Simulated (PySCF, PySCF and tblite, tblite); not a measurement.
**C₅H₁₁NS: a path driven as rotation about a bond, and NMR exchange**

Aim: the barrier and rate of rotation about a bond in C₅H₁₁NS (`CCN(C)C(C)=S`), and what it does to NMR lines.

Programs: PySCF 2.14.0 with density-fitted response routines of our own, and tblite 0.8.0. All values are computed, except where a source is named. Atoms count from 0 throughout.

## Step 1: The starting structure

18 atoms, charge 0, multiplicity 1; geometry from: force field or distance geometry start.

Bonds of the start (Å): C0–C1 1.52, C0–H7 1.09, C0–H8 1.10, C0–H9 1.10, C1–H10 1.09, C1–H11 1.09, C1–N2 1.49, C3–H12 1.08, C3–H13 1.10, C3–H14 1.10, C4–C5 1.51, C4–S6 1.69, C5–H15 1.09, C5–H16 1.10, C5–H17 1.10, N2–C3 1.46, N2–C4 1.39.

## Step 2: GFN2-xTB relaxation, start minimum

Job settings and geometry (Å):

```
{"job": {"xc": "GFN2-xTB", "basis": "xTB", "kind": "relax"}, "charge": 0, "multiplicity": 1}
C     -2.247700    -0.668400     0.128500
C     -1.277000     0.016000    -0.823000
N      0.064000     0.184400    -0.195800
C      0.215000     1.432300     0.554700
C      1.089200    -0.742000    -0.350300
C      2.448500    -0.359000     0.193400
S      0.947900    -2.244700    -1.101800
H     -1.898300    -1.651700     0.436500
H     -2.398600    -0.078000     1.040200
H     -3.232600    -0.784200    -0.355000
H     -1.193100    -0.568600    -1.739900
H     -1.653300     0.996500    -1.101100
H      0.375200     2.244800    -0.133300
H      1.055200     1.378500     1.260600
H     -0.696200     1.629800     1.141900
H      2.711100     0.662700    -0.091500
H      2.434600    -0.419200     1.292000
H      3.247200    -1.022900    -0.167900
```

Launch:

```
$ OMP_NUM_THREADS=1 python ens_run.py task.json out
```

This one command runs the whole study; its stages follow in the order run.

What it wrote:

```text
step      E/eV     max force
  0    -611.74942    1.629
  1    -611.83661    0.953
  2    -611.87816    0.483
  3    -611.90750    0.432
  4    -611.93103    0.408
  5    -611.94509    0.318
  6    -611.95569    0.222
  7    -611.96157    0.168
  8    -611.96458    0.123
  9    -611.96691    0.121
 10    -611.96961    0.157
 11    -611.97243    0.134
 12    -611.97488    0.112
 13    -611.97675    0.117
 14    -611.97830    0.110
 15    -611.97963    0.108
 16    -611.98051    0.059
 17    -611.98096    0.040
 18    -611.98122    0.033
 19    -611.98144    0.035
 20    -611.98166    0.034
 21    -611.98189    0.040
 22    -611.98212    0.035
 23    -611.98238    0.039
 24    -611.98265    0.037
 25    -611.98291    0.038
 26    -611.98314    0.036
 27    -611.98335    0.032
 28    -611.98357    0.034
 29    -611.98382    0.040
 30    -611.98408    0.036
 31    -611.98434    0.047
 32    -611.98463    0.052
 33    -611.98497    0.048
 34    -611.98536    0.055
 35    -611.98576    0.056
 36    -611.98618    0.054
 37    -611.98663    0.057
 38    -611.98710    0.054
 39    -611.98749    0.043
 40    -611.98771    0.035
 41    -611.98788    0.037
 42    -611.98809    0.037
 43    -611.98835    0.037
 44    -611.98859    0.040
 45    -611.98877    0.034
 46    -611.98892    0.028
 47    -611.98908    0.032
 48    -611.98923    0.026
 49    -611.98935    0.029
 50    -611.98945    0.028
 51    -611.98956    0.032
 52    -611.98970    0.038
 53    -611.98984    0.029
 54    -611.98998    0.030
 55    -611.99011    0.032
 56    -611.99036    0.042
 57    -611.99064    0.040
 58    -611.99094    0.035
 59    -611.99120    0.036
 60    -611.99147    0.045
 61    -611.99171    0.059
 62    -611.99198    0.042
 63    -611.99219    0.033
 64    -611.99240    0.029
 65    -611.99254    0.035
 66    -611.99292    0.046
 67    -611.99324    0.043
 68    -611.99352    0.041
 69    -611.99366    0.043
 70    -611.99379    0.033
 71    -611.99392    0.027
 72    -611.99408    0.020
 73    -611.99414    0.019
 74    -611.99431    0.024
 75    -611.99445    0.023
 76    -611.99459    0.025
 77    -611.99469    0.025
 78    -611.99481    0.023
 79    -611.99494    0.023
 80    -611.99505    0.043
 81    -611.99517    0.034
 82    -611.99527    0.029
 83    -611.99545    0.019
 84    -611.99559    0.021
 85    -611.99579    0.023
 86    -611.99590    0.021
 87    -611.99596    0.022
 88    -611.99603    0.019
 89    -611.99609    0.013
 90    -611.99613    0.013
 91    -611.99616    0.015
 92    -611.99618    0.015
 93    -611.99621    0.015
 94    -611.99624    0.014
 95    -611.99627    0.015
 96    -611.99631    0.018
 97    -611.99637    0.020
 98    -611.99649    0.023
 99    -611.99667    0.032
100    -611.99690    0.037
101    -611.99717    0.036
102    -611.99748    0.033
103    -611.99777    0.053
104    -611.99758    0.106
105    -611.99822    0.033
106    -611.99836    0.028
107    -611.99858    0.032
108    -611.99869    0.028
109    -611.99882    0.020
110    -611.99887    0.018
111    -611.99890    0.015
112    -611.99892    0.011
113    -611.99894    0.012
114    -611.99895    0.011
115    -611.99896    0.009
116    -611.99898    0.009
117    -611.99899    0.008
118    -611.99901    0.010
119    -611.99902    0.009
120    -611.99903    0.009
121    -611.99905    0.011
122    -611.99908    0.013
123    -611.99911    0.013
124    -611.99914    0.012
125    -611.99917    0.011
126    -611.99919    0.011
127    -611.99922    0.010
128    -611.99924    0.009
129    -611.99925    0.008
130    -611.99926    0.009
131    -611.99928    0.008
132    -611.99930    0.006
133    -611.99931    0.006
134    -611.99932    0.006
135    -611.99932    0.006
136    -611.99933    0.004
137    -611.99933    0.004
138    -611.99934    0.003
```

The energy fell by 0.250 eV, and the atoms moved 0.34 Å (root mean square).

## Step 3: Relaxed scan, rotation

Job settings and geometry (Å):

```
{"job": {"xc": "GFN2-xTB", "basis": "xTB", "coordinate": [["t", [0, 1, 2, 3], 0.16666666666666666], ["t", [0, 1, 2, 4], 0.16666666666666666], ["t", [10, 1, 2, 3], 0.16666666666666666], ["t", [10, 1, 2, 4], 0.16666666666666666], ["t", [11, 1, 2, 3], 0.16666666666666666], ["t", [11, 1, 2, 4], 0.16666666666666666]], "kind": "drive"}, "charge": 0, "multiplicity": 1}
C     -2.166950    -0.702572     0.231036
C     -1.271360    -0.022461    -0.800235
N      0.051440     0.239970    -0.272677
C      0.208140     1.400624     0.571696
C      1.053525    -0.631937    -0.463116
C      2.382656    -0.312598     0.145655
S      0.873332    -2.016224    -1.340977
H     -1.730923    -1.654405     0.523254
H     -2.283525    -0.082070     1.117218
H     -3.147796    -0.887398    -0.197260
H     -1.156760    -0.674409    -1.669151
H     -1.709178     0.925522    -1.124674
H      1.016591     2.040343     0.211592
H      0.426526     1.117694     1.604832
H     -0.715147     1.974671     0.560311
H      2.767233     0.634523    -0.233014
H      2.308390    -0.241330     1.230891
H      3.085046    -1.101624    -0.107038
```

What it wrote:

```text
point  coordinate     E/eV
  0     -7.100     -611.98379
  1    -21.700     -611.93166
  2    -36.500     -611.84696
  3    -51.600     -611.75387
  4    -67.000     -611.69045
  5    -82.200     -611.66037
  6    -97.400     -611.65496
  7   -112.800     -611.68124
```

The highest point is number 6, 7.6 kcal/mol above the first.

## Step 4: Nudged elastic band, leg 1

Changed since step 3:

```diff
@@ -1,2 +1,2 @@
-{"job": {"xc": "GFN2-xTB", "basis": "xTB", "coordinate": [["t", [0, 1, 2, 3], 0.16666666666666666], ["t", [0, 1, 2, 4], 0.16666666666666666], ["t", [10, 1, 2, 3], 0.16666666666666666], ["t", [10, 1, 2, 4], 0.16666666666666666], ["t", [11, 1, 2, 3], 0.16666666666666666], ["t", [11, 1, 2, 4], 0.16666666666666666]], "kind": "drive"}, "charge": 0, "multiplicity": 1}
+{"job": {"xc": "GFN2-xTB", "basis": "xTB", "kind": "neb"}, "charge": 0, "multiplicity": 1}
 C     -2.166950    -0.702572     0.231036
```

What it wrote:

```text
image   E - E0 / eV
  0       0.0000
  1       0.0840
  2       0.2626
  3       0.3455
  4       0.3027
  5       0.1201
  6       0.0000
```

The highest point is number 3, 8.0 kcal/mol above the first.

## Step 5: Saddle search, leg 1

Job settings and geometry (Å):

```
{"job": {"xc": "GFN2-xTB", "basis": "xTB", "kind": "saddle"}, "charge": 0, "multiplicity": 1}
C     -2.104134    -1.166769    -0.257680
C     -1.441519     0.199449    -0.231780
N      0.010467     0.286575    -0.090397
C      0.455933     1.661813     0.039453
C      0.908836    -0.708735    -0.004236
C      2.300162    -0.328458     0.417595
S      0.635235    -2.302805    -0.318727
H     -1.819168    -1.724892    -1.142948
H     -1.851255    -1.753280     0.619624
H     -3.181384    -1.011774    -0.272394
H     -1.710759     0.730174    -1.154736
H     -1.859541     0.765120     0.612542
H      1.280889     1.866736    -0.643523
H      0.781008     1.885852     1.058506
H     -0.362922     2.330734    -0.216135
H      2.786083     0.321455    -0.308791
H      2.282736     0.184660     1.379161
H      2.889334    -1.235855     0.514467
```

What it wrote:

```text
step      E/eV     max force
  0    -611.65387   0.0417
  1    -611.65568   0.0948
  2    -611.65523   0.0190
  3    -611.65591   0.0243
  4    -611.65629   0.0480
  5    -611.65652   0.0574
  6    -611.65665   0.0438
  7    -611.65631   0.0763
  8    -611.65652   0.0257
  9    -611.65653   0.0079
 10    -611.65654   0.0037
lowest wavenumbers (cm-1): -58.4 40.5 101.9 203.5 254.6 273.4
```

Point group C1; 1 imaginary mode, 58i cm⁻¹, carried by C0, S6, C1, C5. Steps downhill from it reached both ends.

## Step 6: Shieldings, start: PBE0/pcSseg-1

Job settings and geometry (Å):

```
{"job": {"kind": "nmr", "xc": "PBE0", "basis": "pcSseg-1", "pop": false}, "charge": 0, "multiplicity": 1}
C     -2.166950    -0.702572     0.231036
C     -1.271360    -0.022461    -0.800235
N      0.051440     0.239970    -0.272677
C      0.208140     1.400624     0.571696
C      1.053525    -0.631937    -0.463116
C      2.382656    -0.312598     0.145655
S      0.873332    -2.016224    -1.340977
H     -1.730923    -1.654405     0.523254
H     -2.283525    -0.082070     1.117218
H     -3.147796    -0.887398    -0.197260
H     -1.156760    -0.674409    -1.669151
H     -1.709178     0.925522    -1.124674
H      1.016591     2.040343     0.211592
H      0.426526     1.117694     1.604832
H     -0.715147     1.974671     0.560311
H      2.767233     0.634523    -0.233014
H      2.308390    -0.241330     1.230891
H      3.085046    -1.101624    -0.107038
```

What it wrote:

```text
coarse grid: 14936 points
cycle   1  E = -649.4900444836  dE =  8.143e-01  |g| = 4.751e-01  |ddm| = 3.697e+00
cycle   2  E = -649.3775388022  dE =  1.125e-01  |g| = 8.232e-01  |ddm| = 1.603e+00
cycle   3  E = -649.5527518547  dE = -1.752e-01  |g| = 1.704e-01  |ddm| = 1.103e+00
cycle   4  E = -649.5599751713  dE = -7.223e-03  |g| = 3.729e-02  |ddm| = 2.120e-01
cycle   5  E = -649.5603232419  dE = -3.481e-04  |g| = 8.360e-03  |ddm| = 5.030e-02
cycle   6  E = -649.5603386144  dE = -1.537e-05  |g| = 3.934e-03  |ddm| = 1.218e-02
cycle   7  E = -649.5603418199  dE = -3.206e-06  |g| = 9.910e-04  |ddm| = 3.736e-03
final grid: 137872 points
cycle   8  E = -649.6035131220  dE = -4.353e-05  |g| = 1.093e-02  |ddm| = 3.391e-02
cycle   9  E = -649.6034593135  dE =  5.381e-05  |g| = 1.750e-02  |ddm| = 2.986e-02
cycle  10  E = -649.6035418054  dE = -8.249e-05  |g| = 3.257e-03  |ddm| = 2.294e-02
cycle  11  E = -649.6035443966  dE = -2.591e-06  |g| = 3.104e-04  |ddm| = 3.248e-03
cycle  12  E = -649.6035444141  dE = -1.750e-08  |g| = 1.511e-04  |ddm| = 5.012e-04
cycle  13  E = -649.6035444187  dE = -4.688e-09  |g| = 5.651e-05  |ddm| = 1.551e-04
cycle  14  E = -649.6035444195  dE = -7.185e-10  |g| = 9.766e-06  |ddm| = 5.931e-05
converged SCF energy = -649.6035444195

GIAO shielding tensors (ppm)
atom      isotropic    diamagn.    paramagn.     s11        s22        s33       span
  0 C      174.912     247.978     -73.066    155.288    182.290    187.157     31.868
  1 C      133.409     245.875    -112.465    111.621    119.881    168.726     57.105
  2 N       99.949     334.016    -234.066    -41.857    166.088    175.618    217.475
  3 C      147.706     248.254    -100.548    125.700    136.292    181.125     55.425
  4 C      -19.981     255.220    -275.201   -163.513    -15.076    118.647    282.160
  5 C      152.473     249.397     -96.924    128.234    146.728    182.457     54.222
  6 S      159.917    1058.714    -898.798   -240.319    142.076    577.994    818.313
  7 H       30.059      30.548      -0.489     25.011     30.395     34.772      9.761
  8 H       30.778      30.948      -0.169     26.194     30.157     35.984      9.790
  9 H       30.979      28.540       2.439     26.564     27.495     38.878     12.314
 10 H       25.833      30.840      -5.007     20.840     27.271     29.388      8.548
 11 H       29.048      31.554      -2.506     24.046     28.796     34.302     10.257
 12 H       28.311      31.158      -2.847     24.058     26.996     33.878      9.820
 13 H       28.556      31.830      -3.274     25.251     26.240     34.177      8.926
 14 H       28.735      31.455      -2.720     23.753     28.500     33.952     10.199
 15 H       29.204      29.857      -0.653     24.858     28.649     34.105      9.247
 16 H       29.384      30.466      -1.082     25.145     28.986     34.020      8.875
 17 H       28.574      29.154      -0.580     23.296     29.771     32.656      9.361
```

It took 23 s on 1 thread of Arm Neoverse V1, shared host; peak memory 0.84 GiB.

Key values: HOMO -5.70 eV, LUMO -0.51 eV; dipole 4.97 D.

[end of part 1 of 2]
